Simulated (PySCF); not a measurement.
# [GeF3]− (SMILES [F][Ge-]([F])[F]): SVWN5/def2-SVP

What is the vertical ionisation energy of [GeF3]− at SVWN5/def2-SVP? Input form: a Python script.

The results are computed with PySCF 2.14.0.

### 1 The molecule

[GeF3]−: 4 atoms, total charge -1, spin state singlet. As SMILES, `[F][Ge-]([F])[F]`. Geometry: a GFN2-xTB relaxation, a rough one for these elements and not checked as a minimum.

Bond lengths: Ge1–F2 2.015 Å, Ge1–F3 2.020 Å, Ge1–F4 2.021 Å. Angles: F2–Ge1–F3 101.7°, F2–Ge1–F4 101.8°, F3–Ge1–F4 102.5°.

### 2 A single-point energy at SVWN5/def2-SVP

The input, job.py:

```python
from pyscf import gto, dft

mol = gto.Mole()
mol.atom = 'Ge -0.007690 0.004630 0.667770; F 1.806220 -0.034700 -0.209550; F -0.868040 1.590930 -0.240550; F -0.930480 -1.560860 -0.217670'
mol.spin = 0
mol.charge = -1
mol.basis = 'def2-svp'
mol.verbose = 3
mol.max_memory = 1860
mol.build()

ks = dft.RKS(mol, xc='svwn')
ks.conv_tol = 1e-10
ks.grids.level = 0
ks.kernel()
if not ks.converged:
    ks = ks.newton().run(ks.mo_coeff, ks.mo_occ)

energy = ks.e_tot
print('E = %.10f Eh' % energy)
```

Run with:

```console
$ OMP_NUM_THREADS=1 python job.py
```

The log of the run:

```text
converged SCF energy = -2371.12653505744
E = -2371.1265350574 Eh
```

Wall time 1.3 s (1 thread of Arm Neoverse V1, shared host); peak memory 0.14 GiB.

### 3 Doublet neutral GeF3 at the same level

The input, calc.py:

```python
from pyscf import gto, dft

mol = gto.M(
    atom=[
    ('Ge', (-0.007690, 0.004630, 0.667770)),
    ('F', (1.806220, -0.034700, -0.209550)),
    ('F', (-0.868040, 1.590930, -0.240550)),
    ('F', (-0.930480, -1.560860, -0.217670)),
],
    spin=1,
    max_memory=1860,
    charge=0,
    basis='def2-svp',
    verbose=3,
)

mf = dft.UKS(mol)
mf.xc = 'svwn'
mf.grids.level = 0
mf.conv_tol = 1e-10
mf.kernel()
if not mf.converged:
    mf = mf.newton().run(mf.mo_coeff, mf.mo_occ)

energy = mf.e_tot
print('E = %.10f Eh' % energy)
```

Run with:

```console
$ OMP_NUM_THREADS=1 python calc.py
```

The log of the run:

```text
converged SCF energy = -2370.97100380343  <S^2> = 0.751851  2S+1 = 2.0018501
E = -2370.9710038034 Eh
```

Run time: 1.6 s. Hardware: 1 thread of Arm Neoverse V1, shared host; peak memory 0.14 GiB.

### 4 Outcome

At SVWN5/def2-SVP:

```
                                                              quantity           value
                                         singlet [GeF3]−: total energy  -2371.12654 Eh
                                          singlet [GeF3]−: HOMO energy        -0.65 eV
                                          singlet [GeF3]−: LUMO energy         4.49 eV
singlet [GeF3]−: HOMO–LUMO gap (to an unbound level, set by the basis)         5.14 eV
                                    doublet neutral GeF3: total energy  -2370.97100 Eh
                                   doublet neutral GeF3: dipole moment          3.17 D
              doublet neutral GeF3: HOMO energy (highest over α and β)        -8.58 eV
               doublet neutral GeF3: LUMO energy (lowest over α and β)        -7.84 eV
                                            doublet neutral GeF3: ⟨S²⟩           0.752
                   vertical detachment energy (to the doublet neutral)        4.232 eV
```

What this shows: Removing an electron at fixed nuclei costs 4.23 eV (408 kJ/mol). The negative HOMO energy of the first species, 0.65 eV, lies 3.58 eV below that difference.
